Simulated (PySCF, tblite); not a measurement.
**C5H9BrF2: geometry, infrared bands and NMR shifts**

Aim: predict the infrared bands and NMR shifts of C5H9BrF2 (`CC[C@@H](CF)[C@H](F)Br`).

The runs use tblite 0.8.0 and PySCF 2.14.0, with density-fitted response routines of our own; the level of theory stands in each step. All values are computed, except where a source is named. Atoms count from 0, in the outputs and in this text.

**1. Starting geometry**

17 atoms, charge 0, multiplicity 1; geometry from: force field or distance geometry start.

Bonds of the start (Å): C0–C1 1.54, C1–C2 1.53, C2–C3 1.51, C3–F4 1.36, C2–C5 1.54, C5–F6 1.37, C5–Br7 1.95, C0–H8 1.10, C0–H9 1.09, C0–H10 1.09, C1–H11 1.10, C1–H12 1.09, C2–H13 1.10, C3–H14 1.10, C3–H15 1.10, C5–H16 1.08.

**2. Optimising the geometry with GFN2-xTB**

What the job is given:

```
{"job": {"kind": "relax", "xc": "GFN2-xTB", "basis": "xTB"}, "charge": 0, "multiplicity": 1}
C      2.044600    -0.419300     0.351400
C      0.860500     0.562300     0.302800
C     -0.357800    -0.003900    -0.422700
C     -0.988700    -1.188000     0.278200
F     -2.064900    -1.621700    -0.423100
C     -1.421200     1.072700    -0.724500
F     -0.843700     2.048000    -1.489500
Br    -2.157000     1.904500     0.880100
H      1.807800    -1.304400     0.952600
H      2.308000    -0.742500    -0.651300
H      2.906400     0.064500     0.801100
H      0.605200     0.829200     1.343600
H      1.198900     1.474900    -0.177000
H     -0.019000    -0.351200    -1.412000
H     -1.328000    -0.952300     1.302300
H     -0.294100    -2.035100     0.357400
H     -2.263700     0.674100    -1.279300
```

Command:

```sh
> OMP_NUM_THREADS=1 python probes_run.py task.json out
```

This one command runs all jobs of the session in turn.

**Question.** This job is followed by: GFN2-xTB harmonic vibrations, gas phase; GIAO PBE0/pcSseg-1 NMR shielding, non-relativistic, gas phase. What will the session give for the following? strongest single infrared mode (GFN2-xTB); zero-point energy (GFN2-xTB); ¹³C shifts against TMS (PBE0/pcSseg-1); ¹H shifts against TMS (PBE0/pcSseg-1, means over atoms taken as alike); ¹⁹F shifts against CFCl3 (PBE0/pcSseg-1); ⁷⁹Br shifts against HBr (PBE0/pcSseg-1).

The runs gave:

| quantity | value |
| --- | --- |
| strongest single infrared mode (GFN2-xTB) | 1063 cm⁻¹, 90 km/mol |
| zero-point energy (GFN2-xTB) | 83.4 kcal/mol |
| ¹³C shifts against TMS (PBE0/pcSseg-1) | 117.2, 85.1, 53.9, 20.2, 13.5 ppm |
| ¹H shifts against TMS (PBE0/pcSseg-1, means over atoms taken as alike) | 7.19, 4.93, 4.75, 2.38, 1.90, 1.58, 1.03 ppm |
| ¹⁹F shifts against CFCl3 (PBE0/pcSseg-1) | -162.5, -260.5 ppm |
| ⁷⁹Br shifts against HBr (PBE0/pcSseg-1) | 472 ppm |

In words: Relaxing lowered the energy by 0.058 eV in 57 steps; the close pair that moved most is C3–F4, from 1.356 to 1.374 Å. All 45 modes are real, so the xTB geometry is a minimum. The strongest single mode, at 1063 cm⁻¹, is spread over many atoms; the largest shares are those of C5, C3. Unscaled tight-binding wavenumbers are off by several per cent, some by more. Its intensities can rank the bands wrongly. C5 stands next to heavy halogen, whose spin-orbit shielding this run leaves out, so the computed shift lies too far downfield, most of all for carbon beside Br or I. C5 (sp3 CH bonded to Br and F) lies farthest downfield among carbon, at 117.2 ppm; pulled downfield by the heteroatom. The most deshielded hydrogen is H16 (hydrogen on an sp3 CH bonded to Br and F), at 7.19 ppm: its carbon carries Br and F, an electronegative neighbour. At PBE0/pcSseg-1: Shielding is most anisotropic at Br7 (span 1432 ppm, paramagnetic term -973 ppm). Spin-orbit coupling is left out, which matters for shieldings and couplings at and beside the heavy atoms.

Wall-clock times with 17 atoms in the input: PBE0/pcSseg-1 NMR shielding in PySCF, 1.9 min, on one thread of Intel Xeon at 2.5 GHz. The times give a sense of scale. The hosts were shared, so the times are rough.
